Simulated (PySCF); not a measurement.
# AlBrClF: core binding energies at several levels of theory

Aim: compute the core binding energies of AlBrClF (`[F][Al]([Cl])[Br]`) at several levels, and see how far they spread and what each costs.

Computed with PySCF 2.14.0, with density-fitted response routines of our own, on a single molecule in the gas phase. Atoms are numbered from 0 throughout.

### Step 1. The molecule as given

4 atoms, charge 0, multiplicity 1; geometry from: GFN2-xTB. The atoms were then displaced at random by about 0.01 Å, so the start is not that level's minimum.

Bonds of the start (Å): F0–Al1 1.63, Al1–Cl2 2.02, Al1–Br3 2.27.

### Step 2. Optimising the geometry at PBE0-D3(BJ)/def2-SVP

Job settings and geometry (Å):

```
{"job": {"xc": "PBE0", "basis": "def2-SVP", "d3": "d3bj", "grid": 1, "shake": 0.01, "kind": "geom"}, "charge": 0, "multiplicity": 1}
F     -0.133430     1.693980    -0.000490
Al    -0.082210     0.069560    -0.007410
Cl    -1.779750    -1.032270    -0.009290
Br     2.033390    -0.756640    -0.015830
```

On the command line:

```
$ OMP_NUM_THREADS=1 python probes_run.py task.json out
```

One launch serves the whole session: the jobs run in the order shown.

Standard output:

```text
step   0  E = -3375.57217152  max force = 0.032759
step   1  E = -3375.57447920  max force = 0.004236
step   2  E = -3375.57469101  max force = 0.001665
step   3  E = -3375.57476690  max force = 0.001911
step   4  E = -3375.57474999  max force = 0.001331
step   5  E = -3375.57477957  max force = 0.000524
step   6  E = -3375.57477884  max force = 0.000139
optimisation converged
```

Wall time 16 s (1 thread of Arm Neoverse V2, shared host); peak memory 0.35 GiB.

Along the way:

```
step  energy from step 0 (eV)  largest force component (eV/Å)
   0                   0.0000                          1.6845
   1                  -0.0628                          0.2178
   2                  -0.0686                          0.0856
   3                  -0.0706                          0.0983
   4                  -0.0702                          0.0684
   5                  -0.0710                          0.0269
   6                  -0.0709                          0.0071
```

Close pairs (by a distance rule), those that changed most:

```
   bond  before (Å)  after (Å)  change (Å)
Al1–Cl2       2.024      2.076      +0.052
Al1–Br3       2.271      2.221      -0.050
 F0–Al1       1.625      1.652      +0.026
```

The final coordinates are the input of the step that follows.

```
                         at the end point                value
  point group (found at 0.08 Å tolerance)                   Cs
rotational constants (GHz, main isotopes)  4.302, 1.345, 1.025
                        dipole moment (D)                 0.62
```

### Step 3. Core-electron binding energies: SCAN, X2C

Job settings and geometry (Å):

```
{"job": {"kind": "xps"}, "charge": 0, "multiplicity": 1}
F     -0.087302     1.744609    -0.003230
Al    -0.026628     0.094024    -0.008843
Cl    -1.810205    -0.967574    -0.028049
Br     1.961531    -0.896570     0.006835
```

Level: delta-SCF UKS SCAN, pcX-2 on the ionised atom, pcseg-1 elsewhere, spin-free X2C.

Standard output:

```text
ground state, core basis on atom 0 (F), 108 functions
  cycle   1  E = -3402.99413861  |g| = 7.66e-01
  cycle   2  E = -3402.63074183  |g| = 1.69e+00
  cycle   3  E = -3403.09084842  |g| = 1.59e-01
  cycle   4  E = -3403.09694080  |g| = 6.90e-02
  cycle   5  E = -3403.09811837  |g| = 1.74e-02
  cycle   6  E = -3403.09818101  |g| = 6.10e-03
  cycle   7  E = -3403.09818616  |g| = 8.73e-04
  cycle   8  E = -3403.09818785  |g| = 4.08e-04
  E(ground) = -3403.27747030 Eh
hole in F 1s of atom 0
  cycle   1  E = -3376.75492874  |g| = 2.58e+00
  cycle   2  E = -3376.71794065  |g| = 2.10e+00
  cycle   3  E = -3377.58873769  |g| = 3.34e-01
  cycle   4  E = -3377.58405354  |g| = 2.96e-01
  cycle   5  E = -3377.64731231  |g| = 2.20e-02
  cycle   6  E = -3377.64762965  |g| = 6.68e-03
  cycle   7  E = -3377.64765414  |g| = 2.66e-03
  cycle   8  E = -3377.64765543  |g| = 1.19e-03
  cycle   9  E = -3377.64766123  |g| = 2.69e-04
  E(ion) = -3377.83311849 Eh   <S^2> = 0.7565   hole on atom = 1.000   binding energy = 692.376 eV
ground state, core basis on atom 1 (Al), 119 functions
  cycle   1  E = -3403.13452462  |g| = 2.63e-01
  cycle   2  E = -3403.13109986  |g| = 1.83e-01
  cycle   3  E = -3403.13305423  |g| = 1.42e-01
  cycle   4  E = -3403.13629672  |g| = 1.54e-02
  cycle   5  E = -3403.13633460  |g| = 3.40e-03
  cycle   6  E = -3403.13633489  |g| = 3.10e-04
  E(ground) = -3403.27483804 Eh
hole in Al 1s of atom 1
  cycle   1  E = -3344.45605237  |g| = 3.97e+00
  cycle   2  E = -3344.03589796  |g| = 2.29e+00
  cycle   3  E = -3344.64918130  |g| = 1.06e+00
  cycle   4  E = -3345.38158917  |g| = 3.73e-01
  cycle   5  E = -3345.42593720  |g| = 2.18e-01
  cycle   6  E = -3345.44821776  |g| = 5.46e-02
  cycle   7  E = -3345.44919420  |g| = 1.40e-02
  cycle   8  E = -3345.44927603  |g| = 7.13e-03
  cycle   9  E = -3345.44931337  |g| = 2.32e-03
  cycle  10  E = -3345.44931436  |g| = 3.22e-04
  E(ion) = -3345.58783224 Eh   <S^2> = 0.7521   hole on atom = 1.000   binding energy = 1569.743 eV
hole in Al 2p of atom 1
  cycle   1  E = -3399.79709939  |g| = 1.07e+00
  cycle   2  E = -3399.34506850  |g| = 1.27e+00
  cycle   3  E = -3399.93025285  |g| = 4.46e-01
  cycle   4  E = -3400.06567192  |g| = 8.38e-02
  cycle   5  E = -3400.06873311  |g| = 2.36e-02
  cycle   6  E = -3400.06887793  |g| = 2.24e-02
  cycle   7  E = -3400.06909031  |g| = 4.38e-03
  cycle   8  E = -3400.06909653  |g| = 1.64e-03
  cycle   9  E = -3400.06909888  |g| = 7.01e-04
  cycle  10  E = -3400.06909997  |g| = 1.18e-04
  E(ion) = -3400.21219557 Eh   <S^2> = 0.7533   hole on atom = 1.004   binding energy = 83.339 eV
  2p3/2 = 82.974 eV   2p1/2 = 83.473 eV
ground state, core basis on atom 2 (Cl), 119 functions
  cycle   1  E = -3403.24056911  |g| = 4.85e-01
  cycle   2  E = -3403.24050137  |g| = 5.75e-02
  cycle   3  E = -3403.23986621  |g| = 7.59e-02
  cycle   4  E = -3403.24106460  |g| = 1.43e-02
  cycle   5  E = -3403.24108429  |g| = 4.92e-03
  cycle   6  E = -3403.24109080  |g| = 7.17e-04
  cycle   7  E = -3403.24109253  |g| = 1.24e-04
  E(ground) = -3403.39868703 Eh
hole in Cl 1s of atom 2
  cycle   1  E = -3298.02252487  |g| = 5.47e+00
  cycle   2  E = -3298.64405026  |g| = 2.08e+00
  cycle   3  E = -3299.08546223  |g| = 6.31e-01
  cycle   4  E = -3299.20785893  |g| = 3.41e-01
  cycle   5  E = -3299.25553437  |g| = 1.33e-01
  cycle   6  E = -3299.26116919  |g| = 3.58e-02
  cycle   7  E = -3299.26149376  |g| = 2.16e-02
  cycle   8  E = -3299.26179559  |g| = 5.21e-03
  cycle   9  E = -3299.26180532  |g| = 7.95e-04
  cycle  10  E = -3299.26180620  |g| = 7.01e-05
  E(ion) = -3299.42712990 Eh   <S^2> = 0.7519   hole on atom = 1.000   binding energy = 2829.210 eV
hole in Cl 2p of atom 2
  cycle   1  E = -3395.15863350  |g| = 1.70e+00
  cycle   2  E = -3395.26711485  |g| = 1.16e+00
  cycle   3  E = -3395.57898363  |g| = 2.57e-01
  cycle   4  E = -3395.60132680  |g| = 1.82e-01
  cycle   5  E = -3395.61573625  |g| = 4.83e-02
  cycle   6  E = -3395.61642963  |g| = 2.17e-02
  cycle   7  E = -3395.61667501  |g| = 6.11e-03
  cycle   8  E = -3395.61669772  |g| = 1.20e-03
  cycle   9  E = -3395.61669608  |g| = 1.76e-04
  E(ion) = -3395.78358288 Eh   <S^2> = 0.7518   hole on atom = 1.001   binding energy = 207.218 eV
  2p3/2 = 206.639 eV   2p1/2 = 208.293 eV
```

It took 8.6 s on 1 thread of Arm Neoverse V2, shared host; peak memory 0.38 GiB.

Binding energies by hole, beside the orbital energy of the ground state; the difference holds orbital relaxation and, for a density functional, its self-interaction error:

```
       hole  stands for                    environment  ΔSCF (eV; 2p as the shell's mean)  −ε (eV)   ⟨S²⟩
  F1s on F0          F0          fluorine bonded to Al                             692.38    666.4  0.757
Al1s on Al1         Al1  aluminium bonded to Br, Cl, F                            1569.74   1520.7  0.752
Al2p on Al1         Al1  aluminium bonded to Br, Cl, F                              83.14     73.1  0.753
Cl1s on Cl2         Cl2          chlorine bonded to Al                            2829.21   2764.1  0.752
Cl2p on Cl2         Cl2          chlorine bonded to Al                             207.19    193.9  0.752
```

With the spin-orbit splitting: Al1 2p3/2 82.97, 2p1/2 83.47 eV; Cl2 2p3/2 206.64, 2p1/2 208.29 eV. The table gives each 2p level as the mean over the whole 2p shell (two parts 2p3/2, one part 2p1/2), which differs a little from the single hole in the log.

### Step 4. Core holes by ΔSCF: B3LYP, X2C

The job, as its differences from that of step 3:

```diff
@@ -1,2 +1,2 @@
-{"job": {"kind": "xps"}, "charge": 0, "multiplicity": 1}
+{"job": {"kind": "xps", "xc": "B3LYP"}, "charge": 0, "multiplicity": 1}
 F     -0.087302     1.744609    -0.003230
```

Method: delta-SCF UKS B3LYP, pcX-2 on the ionised atom, pcseg-1 elsewhere, spin-free X2C.

Standard output:

```text
ground state, core basis on atom 0 (F), 108 functions
  cycle   1  E = -3403.07624062  |g| = 7.24e-01
  cycle   2  E = -3402.85956575  |g| = 1.39e+00
  cycle   3  E = -3403.17334797  |g| = 1.14e-01
  cycle   4  E = -3403.17667628  |g| = 3.75e-02
  cycle   5  E = -3403.17704872  |g| = 7.09e-03
  cycle   6  E = -3403.17705904  |g| = 1.70e-03
  cycle   7  E = -3403.17706222  |g| = 1.62e-04
  E(ground) = -3403.18049810 Eh
hole in F 1s of atom 0
  cycle   1  E = -3376.84284198  |g| = 2.60e+00
  cycle   2  E = -3376.89583015  |g| = 2.07e+00
  cycle   3  E = -3377.71213448  |g| = 2.72e-01
  cycle   4  E = -3377.71603022  |g| = 2.01e-01
  cycle   5  E = -3377.74378355  |g| = 1.15e-02
  cycle   6  E = -3377.74387558  |g| = 3.65e-03
  cycle   7  E = -3377.74388031  |g| = 8.35e-04
  cycle   8  E = -3377.74388371  |g| = 4.42e-04
  E(ion) = -3377.74797398 Eh   <S^2> = 0.7544   hole on atom = 1.000   binding energy = 692.054 eV
ground state, core basis on atom 1 (Al), 119 functions
  cycle   1  E = -3403.17932357  |g| = 1.52e-01
  cycle   2  E = -3403.17861171  |g| = 9.86e-02
  cycle   3  E = -3403.17944816  |g| = 6.40e-02
  cycle   4  E = -3403.18011558  |g| = 9.41e-03
  cycle   5  E = -3403.18012425  |g| = 1.81e-03
  cycle   6  E = -3403.18012640  |g| = 7.84e-05
  E(ground) = -3403.18288217 Eh
hole in Al 1s of atom 1
  cycle   1  E = -3344.52910310  |g| = 4.02e+00
  cycle   2  E = -3344.33063659  |g| = 2.19e+00
  cycle   3  E = -3344.93959034  |g| = 9.47e-01
  cycle   4  E = -3345.47900656  |g| = 3.30e-01
  cycle   5  E = -3345.53180210  |g| = 1.08e-01
  cycle   6  E = -3345.53596212  |g| = 4.38e-02
  cycle   7  E = -3345.53665947  |g| = 5.71e-03
  cycle   8  E = -3345.53667558  |g| = 2.13e-03
  cycle   9  E = -3345.53667821  |g| = 5.39e-04
  cycle  10  E = -3345.53667903  |g| = 9.75e-05
  E(ion) = -3345.53937973 Eh   <S^2> = 0.7519   hole on atom = 1.000   binding energy = 1568.560 eV
hole in Al 2p of atom 1
  cycle   1  E = -3399.85005355  |g| = 1.08e+00
  cycle   2  E = -3399.55927225  |g| = 1.15e+00
  cycle   3  E = -3400.02625959  |g| = 3.77e-01
  cycle   4  E = -3400.11805585  |g| = 5.99e-02
  cycle   5  E = -3400.11978599  |g| = 1.93e-02
  cycle   6  E = -3400.11993985  |g| = 7.64e-03
  cycle   7  E = -3400.11995787  |g| = 8.30e-04
  cycle   8  E = -3400.11995852  |g| = 3.04e-04
  E(ion) = -3400.12262725 Eh   <S^2> = 0.7526   hole on atom = 1.003   binding energy = 83.274 eV
  2p3/2 = 83.028 eV   2p1/2 = 83.466 eV
ground state, core basis on atom 2 (Cl), 119 functions
  cycle   1  E = -3403.31039945  |g| = 2.63e-01
  cycle   2  E = -3403.31045777  |g| = 4.91e-02
  cycle   3  E = -3403.31035747  |g| = 4.80e-02
  cycle   4  E = -3403.31082336  |g| = 1.04e-02
  cycle   5  E = -3403.31083726  |g| = 2.74e-03
  cycle   6  E = -3403.31084034  |g| = 3.14e-04
  E(ground) = -3403.31315112 Eh
hole in Cl 1s of atom 2
  cycle   1  E = -3298.18558826  |g| = 5.52e+00
  cycle   2  E = -3298.86395960  |g| = 2.05e+00
  cycle   3  E = -3299.32192138  |g| = 5.37e-01
  cycle   4  E = -3299.40391170  |g| = 2.30e-01
  cycle   5  E = -3299.42630821  |g| = 8.59e-02
  cycle   6  E = -3299.42895057  |g| = 1.42e-02
  cycle   7  E = -3299.42903296  |g| = 5.87e-03
  cycle   8  E = -3299.42905352  |g| = 1.22e-03
  cycle   9  E = -3299.42905403  |g| = 4.58e-05
  E(ion) = -3299.43128426 Eh   <S^2> = 0.7511   hole on atom = 1.000   binding energy = 2826.770 eV
hole in Cl 2p of atom 2
  cycle   1  E = -3395.25256004  |g| = 1.66e+00
  cycle   2  E = -3395.41233376  |g| = 1.12e+00
  cycle   3  E = -3395.69497791  |g| = 1.64e-01
  cycle   4  E = -3395.70200537  |g| = 1.27e-01
  cycle   5  E = -3395.70958703  |g| = 2.40e-02
  cycle   6  E = -3395.70978624  |g| = 7.09e-03
  cycle   7  E = -3395.70981151  |g| = 1.61e-03
  cycle   8  E = -3395.70981386  |g| = 2.92e-04
  E(ion) = -3395.71206185 Eh   <S^2> = 0.7518   hole on atom = 1.001   binding energy = 206.836 eV
  2p3/2 = 206.219 eV   2p1/2 = 207.868 eV
```

It took 16 s on 1 thread of Arm Neoverse V2, shared host; peak memory 0.48 GiB.

Binding energies by hole, beside the orbital energy of the ground state; the difference holds orbital relaxation and, for a density functional, its self-interaction error:

```
       hole  stands for                    environment  ΔSCF (eV; 2p as the shell's mean)  −ε (eV)   ⟨S²⟩
  F1s on F0          F0          fluorine bonded to Al                             692.05    671.9  0.754
Al1s on Al1         Al1  aluminium bonded to Br, Cl, F                            1568.56   1529.8  0.752
Al2p on Al1         Al1  aluminium bonded to Br, Cl, F                              83.17     75.3  0.753
Cl1s on Cl2         Cl2          chlorine bonded to Al                            2826.77   2772.5  0.751
Cl2p on Cl2         Cl2          chlorine bonded to Al                             206.77    196.7  0.752
```

With the spin-orbit splitting: Al1 2p3/2 83.03, 2p1/2 83.47 eV; Cl2 2p3/2 206.22, 2p1/2 207.87 eV. The table gives each 2p level as the mean over the whole 2p shell (two parts 2p3/2, one part 2p1/2), which differs a little from the single hole in the log.

### Step 5. X-ray photoelectron lines: PBE0, X2C

Job settings and geometry (Å):

```
{"job": {"kind": "xps", "xc": "PBE0"}, "charge": 0, "multiplicity": 1}
F     -0.087302     1.744609    -0.003230
Al    -0.026628     0.094024    -0.008843
Cl    -1.810205    -0.967574    -0.028049
Br     1.961531    -0.896570     0.006835
```

With the program's defaults for keys left out, this is: delta-SCF UKS PBE0, pcX-2 on the ionised atom, pcseg-1 elsewhere, spin-free X2C.

Standard output:

```text
ground state, core basis on atom 0 (F), 108 functions
  cycle   1  E = -3402.35614457  |g| = 6.74e-01
  cycle   2  E = -3402.22124626  |g| = 1.17e+00
  cycle   3  E = -3402.44210428  |g| = 8.84e-02
  cycle   4  E = -3402.44409258  |g| = 2.87e-02
  cycle   5  E = -3402.44430859  |g| = 4.84e-03
  cycle   6  E = -3402.44432126  |g| = 1.00e-03
  cycle   7  E = -3402.44431778  |g| = 1.49e-04
  E(ground) = -3402.44719247 Eh
hole in F 1s of atom 0
  cycle   1  E = -3376.12965646  |g| = 2.60e+00
  cycle   2  E = -3376.29078403  |g| = 1.96e+00
  cycle   3  E = -3377.01329594  |g| = 2.31e-01
  cycle   4  E = -3377.01968326  |g| = 1.46e-01
  cycle   5  E = -3377.03412578  |g| = 9.71e-03
  cycle   6  E = -3377.03418526  |g| = 2.69e-03
  cycle   7  E = -3377.03418873  |g| = 4.94e-04
  E(ion) = -3377.03773058 Eh   <S^2> = 0.7549   hole on atom = 1.000   binding energy = 691.427 eV
ground state, core basis on atom 1 (Al), 119 functions
  cycle   1  E = -3402.44688219  |g| = 1.92e-01
  cycle   2  E = -3402.44593648  |g| = 1.11e-01
  cycle   3  E = -3402.44689869  |g| = 7.96e-02
  cycle   4  E = -3402.44792186  |g| = 6.77e-03
  cycle   5  E = -3402.44792804  |g| = 1.18e-03
  cycle   6  E = -3402.44792889  |g| = 8.71e-05
  E(ground) = -3402.45006730 Eh
hole in Al 1s of atom 1
  cycle   1  E = -3343.82416976  |g| = 4.02e+00
  cycle   2  E = -3343.86214198  |g| = 2.01e+00
  cycle   3  E = -3344.37153197  |g| = 8.43e-01
  cycle   4  E = -3344.79245474  |g| = 2.76e-01
  cycle   5  E = -3344.82997479  |g| = 7.87e-02
  cycle   6  E = -3344.83210300  |g| = 3.20e-02
  cycle   7  E = -3344.83248208  |g| = 3.39e-03
  cycle   8  E = -3344.83248869  |g| = 1.30e-03
  cycle   9  E = -3344.83249016  |g| = 4.09e-04
  E(ion) = -3344.83458461 Eh   <S^2> = 0.7520   hole on atom = 1.000   binding energy = 1567.797 eV
hole in Al 2p of atom 1
  cycle   1  E = -3399.12717682  |g| = 1.08e+00
  cycle   2  E = -3398.94692715  |g| = 1.04e+00
  cycle   3  E = -3399.32233948  |g| = 3.39e-01
  cycle   4  E = -3399.39525936  |g| = 5.06e-02
  cycle   5  E = -3399.39635680  |g| = 2.10e-02
  cycle   6  E = -3399.39653870  |g| = 5.22e-03
  cycle   7  E = -3399.39654870  |g| = 6.58e-04
  cycle   8  E = -3399.39654834  |g| = 3.00e-04
  E(ion) = -3399.39860819 Eh   <S^2> = 0.7535   hole on atom = 1.003   binding energy = 83.034 eV
  2p3/2 = 82.785 eV   2p1/2 = 83.222 eV
ground state, core basis on atom 2 (Cl), 119 functions
  cycle   1  E = -3402.57865615  |g| = 3.24e-01
  cycle   2  E = -3402.57873085  |g| = 3.95e-02
  cycle   3  E = -3402.57864017  |g| = 4.09e-02
  cycle   4  E = -3402.57898237  |g| = 7.60e-03
  cycle   5  E = -3402.57898952  |g| = 2.03e-03
  cycle   6  E = -3402.57899176  |g| = 1.97e-04
  E(ground) = -3402.58063600 Eh
hole in Cl 1s of atom 2
  cycle   1  E = -3297.47481559  |g| = 5.51e+00
  cycle   2  E = -3298.24325250  |g| = 1.93e+00
  cycle   3  E = -3298.64985224  |g| = 4.45e-01
  cycle   4  E = -3298.70434956  |g| = 1.81e-01
  cycle   5  E = -3298.71780355  |g| = 6.39e-02
  cycle   6  E = -3298.71920165  |g| = 9.99e-03
  cycle   7  E = -3298.71924765  |g| = 3.70e-03
  cycle   8  E = -3298.71925451  |g| = 8.62e-04
  cycle   9  E = -3298.71925671  |g| = 4.73e-05
  E(ion) = -3298.72076358 Eh   <S^2> = 0.7512   hole on atom = 1.000   binding energy = 2826.171 eV
hole in Cl 2p of atom 2
  cycle   1  E = -3394.52644627  |g| = 1.65e+00
  cycle   2  E = -3394.74044680  |g| = 1.04e+00
  cycle   3  E = -3394.97508368  |g| = 1.31e-01
  cycle   4  E = -3394.97899471  |g| = 1.05e-01
  cycle   5  E = -3394.98392969  |g| = 1.88e-02
  cycle   6  E = -3394.98406200  |g| = 4.65e-03
  cycle   7  E = -3394.98407256  |g| = 1.26e-03
  cycle   8  E = -3394.98407440  |g| = 2.64e-04
  E(ion) = -3394.98559614 Eh   <S^2> = 0.7521   hole on atom = 1.001   binding energy = 206.672 eV
  2p3/2 = 206.056 eV   2p1/2 = 207.700 eV
```

Wall time 17 s (1 thread of Arm Neoverse V2, shared host); peak memory 0.48 GiB.

The holes in one table. −ε is the ground-state orbital energy:

```
       hole  stands for                    environment  ΔSCF (eV; 2p as the shell's mean)  −ε (eV)   ⟨S²⟩
  F1s on F0          F0          fluorine bonded to Al                             691.43    674.3  0.755
Al1s on Al1         Al1  aluminium bonded to Br, Cl, F                            1567.80   1533.3  0.752
Al2p on Al1         Al1  aluminium bonded to Br, Cl, F                              82.93     76.0  0.754
Cl1s on Cl2         Cl2          chlorine bonded to Al                            2826.17   2777.5  0.751
Cl2p on Cl2         Cl2          chlorine bonded to Al                             206.60    198.0  0.752
```

With the spin-orbit splitting: Al1 2p3/2 82.79, 2p1/2 83.22 eV; Cl2 2p3/2 206.06, 2p1/2 207.70 eV. The table gives each 2p level as the mean over the whole 2p shell (two parts 2p3/2, one part 2p1/2), which differs a little from the single hole in the log.

(Continued in part 2 of 3.)
